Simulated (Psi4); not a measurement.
**GeH3 (SMILES [GeH3]) at U-wB97M-V/def2-TZVPP**

Aim: the energy change on altering one bond length of GeH3 at U-wB97M-V/def2-TZVPP, from 2 runs. 

The results are computed with Psi4 1.11.

3 further runs of the same task are left out: 3 set aside as unsound or not needed. Runs told in other sessions of the task aren't counted.

## (1) Starting point

GeH3: 4 atoms, total charge 0, spin state doublet. SMILES: `[GeH3]`. The coordinates come from a PBE0-D4/def2-TZVP relaxation.

Bond lengths: Ge1–H2 1.539 Å, Ge1–H3 1.539 Å, Ge1–H4 1.539 Å. Angles: H2–Ge1–H3 111.1°, H2–Ge1–H4 111.1°, H3–Ge1–H4 111.1°.

## (2) A single-point energy at U-wB97M-V/def2-TZVPP

Input file run.py:

```python
import psi4

psi4.set_memory('2200 MB')
psi4.set_num_threads(1)
psi4.core.set_output_file('run.log', False)

geom = psi4.geometry("""
0 2
Ge
H 1 1.539089
H 1 1.539135 2 111.11836
H 1 1.539106 2 111.11762 3 124.27885
symmetry c1
""")

options = {'reference': 'uks', 'puream': True, 'e_convergence': 1e-09, 'd_convergence': 1e-08, 'scf_type': 'pk', 'dft_radial_points': 99, 'dft_spherical_points': 590, 'maxiter': 100}
psi4.set_options(options)

energy_value = psi4.energy("wb97m-v/def2-TZVPP")
print(f'wb97m-v/def2-TZVPP energy: {energy_value:.10f} Eh')
```

Command:

```bash
python run.py
```

run.log, shortened:

```text
[...]
  Running in c1 symmetry.
[...]
  Nuclear repulsion =   33.632093081797727
[...]
  Multiplicity = 2
[...]
  Nalpha       = 18
  Nbeta        = 17
[...]
    Number of basis functions: 90
[...]
   @UKS iter   1: -2077.08228536840534   -1.99537e+00   3.36531e-02 ADIIS/DIIS
[...]
   @UKS iter  12: -2078.61524594678349   -5.00222e-12   3.74130e-09 DIIS
[...]
   @S^2 Observed:                7.512468960E-01
[...]
    Orbital Energies [Eh]
    ---------------------
    Alpha Occupied:
       1A   -399.337915     2A    -50.066710     3A    -44.472624
       4A    -44.470028     5A    -44.470028     6A     -6.399376
       7A     -4.537288     8A     -4.532026     9A     -4.532026
      10A     -1.330421    11A     -1.329609    12A     -1.329609
      13A     -1.325717    14A     -1.325717    15A     -0.671096
      16A     -0.444547    17A     -0.444543    18A     -0.303549
    Alpha Virtual:
      19A      0.098422    20A      0.117314    21A      0.117316
      22A      0.220386    23A      0.245856    24A      0.245857
      25A      0.263674    26A      0.263675    27A      0.360368
[...]
  @UKS Final Energy: -2078.61524594678349
   => Energetics <=
    Nuclear Repulsion Energy =             33.6320930817977271
    One-Electron Energy =               -2963.0891174075236449
    Two-Electron Energy =                 914.2356715142050234
    DFT Exchange-Correlation Energy =     -63.5407484599441545
    Empirical Dispersion Energy =           0.0000000000000000
    VV10 Nonlocal Energy =                  0.1468553246814293
    Total Energy =                      -2078.6152459467834888
  UHF NO Occupations:
  HONO-2 :   16  A 1.9999196
  HONO-1 :   17  A 1.9995597
[...]
 Multipole Moments:
 ------------------------------------------------------------------------------------
     Multipole            Electronic (a.u.)      Nuclear  (a.u.)        Total (a.u.)
 ------------------------------------------------------------------------------------
 L = 1.  Multiply by 2.5417464519 to convert [e a0] to [Debye]
 Dipole X            :         -1.2478346            1.2141436           -0.0336910
 Dipole Y            :         -0.6596317            0.6418070           -0.0178247
 Dipole Z            :         -0.4522951            0.4400998           -0.0121953
 Magnitude           :                                                    0.0400191
[...]
```

On the terminal:

```text
wb97m-v/def2-TZVPP energy: -2078.6152459468 Eh
```

Wall time 55 s (1 thread of Intel Xeon Platinum 8488C (Sapphire Rapids), shared host); peak memory 1.1 GiB.

## (3) The distorted shape, same level

Input file input.json:

```json
{
  "schema_name": "qcschema_input",
  "schema_version": 1,
  "molecule": {
    "schema_name": "qcschema_molecule",
    "schema_version": 2,
    "symbols": ["Ge", "H", "H", "H"],
    "geometry": [0.57602821, -0.61158907, -0.32405024, 2.16415404, -0.16655857, 2.07155557, -1.49775724, -2.5958015, 0.14705849, -0.73094607, 2.25293149, -1.45282144],
    "molecular_charge": 0,
    "molecular_multiplicity": 2,
    "fix_symmetry": "c1",
    "fix_com": true,
    "fix_orientation": true
  },
  "driver": "energy",
  "model": {
    "method": "wb97m-v",
    "basis": "def2-TZVPP"
  },
  "keywords": {
    "reference": "uks",
    "puream": true,
    "e_convergence": 1e-09,
    "d_convergence": 1e-08,
    "scf_type": "pk",
    "dft_radial_points": 99,
    "dft_spherical_points": 590,
    "maxiter": 100
  }
}
```

Command:

```bash
psi4 --qcschema input.json -n 1 --memory 2200MB
```

stdout, shortened:

```text
[...]
  Running in c1 symmetry.
[...]
  Nuclear repulsion =   32.167327858341771
[...]
  Multiplicity = 2
[...]
  Nalpha       = 18
  Nbeta        = 17
[...]
    Number of basis functions: 90
[...]
   @UKS iter   1: -2077.02983602855784   -2.05817e+00   3.37399e-02 DIIS/ADIIS
[...]
   @UKS iter  13: -2078.60265812413945   -1.18234e-11   7.17349e-09 DIIS
[...]
   @S^2 Observed:                7.511559519E-01
[...]
    Orbital Energies [Eh]
    ---------------------
    Alpha Occupied:
       1A   -399.346953     2A    -50.074567     3A    -44.480441
       4A    -44.478260     5A    -44.477782     6A     -6.406698
       7A     -4.544465     8A     -4.539649     9A     -4.538962
      10A     -1.337412    11A     -1.336235    12A     -1.336224
      13A     -1.332985    14A     -1.332208    15A     -0.663293
      16A     -0.449025    17A     -0.423586    18A     -0.306376
    Alpha Virtual:
      19A      0.070624    20A      0.107919    21A      0.116184
      22A      0.220633    23A      0.244418    24A      0.244516
      25A      0.261205    26A      0.266280    27A      0.357274
[...]
  @UKS Final Energy: -2078.60265812413945
   => Energetics <=
    Nuclear Repulsion Energy =             32.1673278583417712
    One-Electron Energy =               -2959.9938877090380629
    Two-Electron Energy =                 912.5855415109393789
    DFT Exchange-Correlation Energy =     -63.5085752643746630
    Empirical Dispersion Energy =           0.0000000000000000
    VV10 Nonlocal Energy =                  0.1469354799924832
    Total Energy =                      -2078.6026581241389977
  UHF NO Occupations:
  HONO-2 :   16  A 1.9999310
  HONO-1 :   17  A 1.9995819
[...]
 Multipole Moments:
 ------------------------------------------------------------------------------------
     Multipole            Electronic (a.u.)      Nuclear  (a.u.)        Total (a.u.)
 ------------------------------------------------------------------------------------
 L = 1.  Multiply by 2.5417464519 to convert [e a0] to [Debye]
 Dipole X            :        -18.2899981           18.3683535            0.0783553
 Dipole Y            :         19.9320964          -20.0802788           -0.1481824
 Dipole Z            :          9.6418125           -9.6038151            0.0379974
 Magnitude           :                                                    0.1718761
[...]
```

The result, in JSON:

```text
{
 "driver": "energy",
 "model": {
  "method": "wb97m-v",
  "basis": "def2-TZVPP"
 },
 "success": true,
 "return_result": -2078.6026581241395,
 "properties": {
  "calcinfo_nbasis": 90,
  "calcinfo_nmo": 90,
  "calcinfo_nalpha": 18,
  "calcinfo_nbeta": 17,
  "calcinfo_natom": 4,
  "nuclear_repulsion_energy": 32.16732785834177,
  "return_energy": -2078.6026581241395,
  "scf_one_electron_energy": -2959.993887709038,
  "scf_two_electron_energy": 912.5855415109394,
  "scf_vv10_energy": 0.14693547999248324,
  "scf_xc_energy": -63.50857526437466,
  "scf_dipole_moment": [0.07835534076820494, -0.14818241409393096, 0.03799743373213538],
  "scf_total_energy": -2078.6026581241395,
  "scf_iterations": 13
 }
}
```

Run time: 62 s. Hardware: 1 thread of Intel Xeon Platinum 8488C (Sapphire Rapids), shared host; peak memory 1.1 GiB.

## (4) Summary of results

At U-wB97M-V/def2-TZVPP:

| quantity | value |
| --- | --- |
| first shape: total energy | -2078.61525 Eh |
| first shape: dipole moment | 0.10 D |
| first shape: HOMO energy (highest over α and β) | -8.26 eV |
| first shape: LUMO energy (lowest over α and β) | -0.92 eV |
| first shape: ⟨S²⟩ | 0.751 |
| distorted shape: total energy | -2078.60266 Eh |
| distorted shape: dipole moment | 0.44 D |
| distorted shape: HOMO energy (highest over α and β) | -8.34 eV |
| distorted shape: LUMO energy (lowest over α and β) | -1.07 eV |
| distorted shape: ⟨S²⟩ | 0.751 |
| energy change with the Ge1–H4 bond stretched from 1.539 to 1.770 Å | 0.343 eV |

**Reading.** With the Ge1–H4 bond stretched from 1.539 to 1.770 Å the energy rises by 0.34 eV (7.9 kcal/mol). The first shape isn't relaxed at this level, so the change isn't measured from a minimum.
